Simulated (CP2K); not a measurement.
# C2H8NPSi (SMILES N/C=C/[SiH2]P): GFN2-xTB

Aim: the energy difference between two shapes of C2H8NPSi at GFN2-xTB, from 2 runs. 

The results are computed with CP2K 2026.2.

## Step 1: The system as given

C2H8NPSi has 13 atoms, charge 0, and is taken as a singlet. SMILES: `N/C=C/[SiH2]P`. Geometry: a rough force-field guess. This is one conformer, not always the lowest.

Bond lengths: N1–C2 1.324 Å, C2–C3 1.307 Å, C3–Si4 1.847 Å, Si4–P5 2.212 Å, N1–H6 1.014 Å, N1–H7 1.061 Å, C2–H8 1.051 Å, C3–H9 1.145 Å, Si4–H10 1.546 Å, Si4–H11 1.435 Å, P5–H12 1.441 Å, P5–H13 1.473 Å. Some angles: N1–C2–C3 123.9°, C2–C3–Si4 129.7°, C3–Si4–P5 107.7°, N1–C2–H8 115.3°, C3–C2–H8 120.7°, C2–N1–H6 120.0°, C2–N1–H7 113.4°, C2–C3–H9 119.6°, Si4–C3–H9 110.6°, C3–Si4–H10 106.3°.

## Step 2: Energy and forces at GFN2-xTB

Contents of molecule.pdb:

```
HETATM    1 N    MOL A   1      -1.254   1.803   1.196  1.00  0.00           N
HETATM    2 C    MOL A   1      -0.994   0.628   0.643  1.00  0.00           C
HETATM    3 C    MOL A   1       0.184   0.061   0.654  1.00  0.00           C
HETATM    4 Si   MOL A   1       0.717  -1.566  -0.038  1.00  0.00          SI
HETATM    5 P    MOL A   1       1.210  -1.261  -2.173  1.00  0.00           P
HETATM    6 H    MOL A   1      -0.500   2.458   1.372  1.00  0.00           H
HETATM    7 H    MOL A   1      -2.020   2.343   0.699  1.00  0.00           H
HETATM    8 H    MOL A   1      -1.811   0.160   0.176  1.00  0.00           H
HETATM    9 H    MOL A   1       1.055   0.575   1.191  1.00  0.00           H
HETATM   10 H    MOL A   1      -0.516  -2.496   0.039  1.00  0.00           H
HETATM   11 H    MOL A   1       1.792  -2.159   0.705  1.00  0.00           H
HETATM   12 H    MOL A   1       2.105  -0.159  -1.924  1.00  0.00           H
HETATM   13 H    MOL A   1       0.051  -0.423  -2.525  1.00  0.00           H
END
```

Contents of job.inp:

```
&FORCE_EVAL
  METHOD QUICKSTEP
  &DFT
    &QS
      METHOD XTB
      EPS_DEFAULT 1.0E-10
      &XTB
        GFN_TYPE TBLITE
        &TBLITE
          METHOD GFN2
        &END TBLITE
        CHECK_ATOMIC_CHARGES F
      &END XTB
    &END QS
    &POISSON
      PERIODIC NONE
      POISSON_SOLVER ANALYTIC
    &END POISSON
    &SCF
      SCF_GUESS ATOMIC
      EPS_SCF 1.0E-06
      MAX_SCF 150
      ADDED_MOS 4
      &DIAGONALIZATION
        ALGORITHM STANDARD
      &END DIAGONALIZATION
      &MIXING
        METHOD DIRECT_P_MIXING
        ALPHA 0.4
      &END MIXING
      &SMEAR ON
        METHOD FERMI_DIRAC
        ELECTRONIC_TEMPERATURE [K] 300
      &END SMEAR
    &END SCF
    &PRINT
      &MOMENTS
        PERIODIC F
        REFERENCE COM
        MAX_MOMENT 1
      &END MOMENTS
      &MO ON
        ENERGIES T
        OCCUPATION_NUMBERS T
        NDIGITS 6
        &EACH
          QS_SCF 0
        &END EACH
        ADD_LAST NUMERIC
      &END MO
      &HIRSHFELD OFF
      &END HIRSHFELD
    &END PRINT
  &END DFT
  &SUBSYS
    &CELL
      ABC 14.1 15 13.9
      PERIODIC NONE
    &END CELL
    &TOPOLOGY
      COORD_FILE_NAME molecule.pdb
      COORD_FILE_FORMAT PDB
      CONN_FILE_FORMAT OFF
      &CENTER_COORDINATES
      &END CENTER_COORDINATES
    &END TOPOLOGY
  &END SUBSYS
  &PRINT
    &FORCES ON
    &END FORCES
  &END PRINT
&END FORCE_EVAL

&GLOBAL
  PROJECT job
  RUN_TYPE ENERGY_FORCE
  PRINT_LEVEL MEDIUM
&END GLOBAL
```

Launch:

```sh
$ OMP_NUM_THREADS=1 cp2k.psmp job.inp > job.out
```

The program printed:

```text
CP2K| version string:                                       CP2K version 2026.2
[...]
 GLOBAL| Method name                                                        CP2K
[...]
 GLOBAL| Run type                                                   ENERGY_FORCE
[...]
                             - Atoms:                                         13
[...]
                             - Spherical basis functions:                     38
[...]
 Number of electrons:                                                         30
[...]
  *** SCF run converged in    20 steps ***
[...]
  Fermi energy:                                                -0.24352155465285
[...]
 TB_DIPOLE| Moment [Debye]         -1.10921099       1.69011342       1.85755625
 TB_DIPOLE| Derivative [a.u.]       0.00000000       0.00000000       0.00000000
[...]
 ENERGY| Total FORCE_EVAL ( QS ) energy [hartree]            -15.466009875256551
 FORCES| Atomic forces [hartree/bohr]
 FORCES|   Atom     x               y               z               |f|
 FORCES|      1 -4.44746145E-02  7.24627123E-02 -1.47017561E-03   8.50352716E-02
 FORCES|      2  8.65815205E-03 -1.40030352E-02 -1.13611672E-02   2.00031175E-02
 FORCES|      3  5.98100315E-02 -4.78324668E-03  2.21202268E-02   6.39486024E-02
 FORCES|      4 -3.55497106E-02 -1.50991816E-02  1.98781062E-03   3.86745214E-02
 FORCES|      5 -1.15527205E-03  1.94061557E-02 -1.71276494E-02   2.59092630E-02
 FORCES|      6  4.35144337E-03 -8.50873343E-03  3.07866169E-03   1.00405061E-02
 FORCES|      7  1.78456139E-02 -1.58435722E-02  1.88139696E-02   3.03883228E-02
 FORCES|      8 -1.78261829E-02 -1.14631542E-02 -8.64374201E-03   2.28886648E-02
 FORCES|      9 -2.54571496E-02 -4.84838375E-03 -1.33567150E-02   2.91543329E-02
 FORCES|     10  1.61633024E-02  8.68996021E-03 -3.24565395E-03   1.86360410E-02
 FORCES|     11  9.98786710E-03 -3.91672137E-03  3.70473481E-03   1.13500333E-02
 FORCES|     12 -1.33159036E-02 -1.05711565E-02 -3.80676271E-03   1.74228035E-02
 FORCES|     13  2.09624229E-02 -1.15216433E-02  9.30646249E-03   2.56667428E-02
[...]
```

It took 0.32 s on 1 thread of Arm Neoverse V1, shared host.

## Step 3: The distorted shape

Contents of molecule.pdb:

```
HETATM    1 N    MOL A   1      -1.330   1.646   1.233  1.00  0.00           N
HETATM    2 C    MOL A   1      -0.932   0.578   0.634  1.00  0.00           C
HETATM    3 C    MOL A   1       0.110   0.037   0.635  1.00  0.00           C
HETATM    4 Si   MOL A   1       0.699  -1.675  -0.165  1.00  0.00          SI
HETATM    5 P    MOL A   1       1.301  -1.251  -2.200  1.00  0.00           P
HETATM    6 H    MOL A   1      -0.542   2.309   1.414  1.00  0.00           H
HETATM    7 H    MOL A   1      -2.039   2.286   0.776  1.00  0.00           H
HETATM    8 H    MOL A   1      -1.780   0.157   0.137  1.00  0.00           H
HETATM    9 H    MOL A   1       1.017   0.590   1.318  1.00  0.00           H
HETATM   10 H    MOL A   1      -0.681  -2.496   0.122  1.00  0.00           H
HETATM   11 H    MOL A   1       1.769  -2.078   0.810  1.00  0.00           H
HETATM   12 H    MOL A   1       2.075  -0.130  -1.998  1.00  0.00           H
HETATM   13 H    MOL A   1       0.120  -0.410  -2.479  1.00  0.00           H
END
```

Contents of gas.inp:

```
&GLOBAL
 PROJECT_NAME gas
 RUN_TYPE ENERGY_FORCE
 PRINT_LEVEL MEDIUM
&END GLOBAL
&FORCE_EVAL
 METHOD Quickstep
 &DFT
  &QS
   METHOD XTB
   EPS_DEFAULT 1.0E-10
   &XTB
    GFN_TYPE TBLITE
    &TBLITE
     METHOD GFN2
    &END TBLITE
    CHECK_ATOMIC_CHARGES F
   &END XTB
  &END QS
  # isolated system
  &POISSON
   PERIODIC NONE
   POISSON_SOLVER ANALYTIC
  &END POISSON
  &SCF
   SCF_GUESS ATOMIC
   EPS_SCF 1.0E-06
   MAX_SCF 150
   ADDED_MOS 4
   &DIAGONALIZATION
    ALGORITHM STANDARD
   &END DIAGONALIZATION
   &MIXING
    METHOD DIRECT_P_MIXING
    ALPHA 0.4
   &END MIXING
   &SMEAR ON
    METHOD FERMI_DIRAC
    ELECTRONIC_TEMPERATURE [K] 300
   &END SMEAR
  &END SCF
  # extra output
  &PRINT
   &MOMENTS
    PERIODIC F
    REFERENCE COM
    MAX_MOMENT 1
   &END MOMENTS
   &MO ON
    ENERGIES T
    OCCUPATION_NUMBERS T
    NDIGITS 6
    &EACH
     QS_SCF 0
    &END EACH
    ADD_LAST NUMERIC
   &END MO
   &HIRSHFELD OFF
   &END HIRSHFELD
  &END PRINT
 &END DFT
 # structure
 &SUBSYS
  &CELL
   ABC 14.1 14.8 13.9
   PERIODIC NONE
  &END CELL
  &TOPOLOGY
   COORD_FILE_NAME molecule.pdb
   COORD_FILE_FORMAT PDB
   CONN_FILE_FORMAT OFF
   &CENTER_COORDINATES
   &END CENTER_COORDINATES
  &END TOPOLOGY
 &END SUBSYS
 # extra output
 &PRINT
  &FORCES ON
  &END FORCES
 &END PRINT
&END FORCE_EVAL
```

Launch:

```sh
$ OMP_NUM_THREADS=1 cp2k.psmp -i gas.inp > gas.out 2>&1
```

The program printed:

```text
CP2K| version string:                                       CP2K version 2026.2
[...]
 GLOBAL| Method name                                                        CP2K
[...]
 GLOBAL| Run type                                                   ENERGY_FORCE
[...]
                             - Atoms:                                         13
[...]
                             - Spherical basis functions:                     38
[...]
 Number of electrons:                                                         30
[...]
  *** SCF run converged in    19 steps ***
[...]
  Fermi energy:                                                -0.25669050323941
[...]
 TB_DIPOLE| Moment [Debye]         -0.49335041       0.59842486       0.73283911
 TB_DIPOLE| Derivative [a.u.]       0.00000000       0.00000000       0.00000000
[...]
 ENERGY| Total FORCE_EVAL ( QS ) energy [hartree]            -15.396608840919535
 FORCES| Atomic forces [hartree/bohr]
 FORCES|   Atom     x               y               z               |f|
 FORCES|      1 -2.47100970E-02  1.43086484E-01  3.99863508E-02   1.50609558E-01
 FORCES|      2 -2.19386941E-01  4.36316017E-02 -4.90937285E-02   2.29007730E-01
 FORCES|      3  3.03999578E-01 -1.27068652E-01  2.59340346E-02   3.30506823E-01
 FORCES|      4 -3.87684796E-02  1.77327720E-02  6.17537863E-02   7.50398317E-02
 FORCES|      5 -1.70322005E-02  9.28226248E-03 -3.63026946E-02   4.11599549E-02
 FORCES|      6 -9.31953976E-03 -1.38927856E-02  9.54981990E-03   1.92629793E-02
 FORCES|      7  1.13623759E-02 -2.64619710E-02  1.05157332E-02   3.06581171E-02
 FORCES|      8 -1.40499841E-02 -1.72364526E-02 -1.44448370E-02   2.65169883E-02
 FORCES|      9 -3.75054596E-02 -2.31487992E-02 -3.34165062E-02   5.53099385E-02
 FORCES|     10  2.93265322E-02  9.37240561E-03 -1.27447883E-02   3.33214212E-02
 FORCES|     11 -6.08992867E-03 -2.36070044E-03 -1.24847687E-02   1.40900528E-02
 FORCES|     12  2.42060184E-03  2.62923156E-03  6.19697093E-03   7.15364387E-03
 FORCES|     13  1.97535415E-02 -1.55653965E-02  4.55062744E-03   2.55576248E-02
[...]
```

Wall time 0.3 s (1 thread of Arm Neoverse V1, shared host).

## Step 4: Results

Level: GFN2-xTB.

```
                                                  quantity         value
                                 first shape: total energy  -15.46601 Eh
    first shape: dipole moment (from atomic charges alone)        2.75 D
                                  first shape: HOMO energy      -9.70 eV
                                  first shape: LUMO energy      -5.73 eV
                                first shape: HOMO–LUMO gap       3.97 eV
                     first shape: largest force on an atom    4.373 eV/Å
                             distorted shape: total energy  -15.39661 Eh
distorted shape: dipole moment (from atomic charges alone)        1.07 D
                              distorted shape: HOMO energy      -9.82 eV
                              distorted shape: LUMO energy      -6.09 eV
                            distorted shape: HOMO–LUMO gap       3.73 eV
                 distorted shape: largest force on an atom   16.995 eV/Å
                    energy change with the atoms displaced      1.888 eV
```

**Reading.** With the atoms displaced the energy rises by 1.89 eV (182 kJ/mol). The first shape isn't relaxed at this level, so the change isn't measured from a minimum. The largest force (first shape) is 4.37 eV/Å: the shape isn't a stationary point for this species at this level. The dipole (first shape) comes from point charges on the atoms alone, without atomic dipoles, so it is partial. The dipole (distorted shape) comes from point charges on the atoms alone, without atomic dipoles, so it is partial.
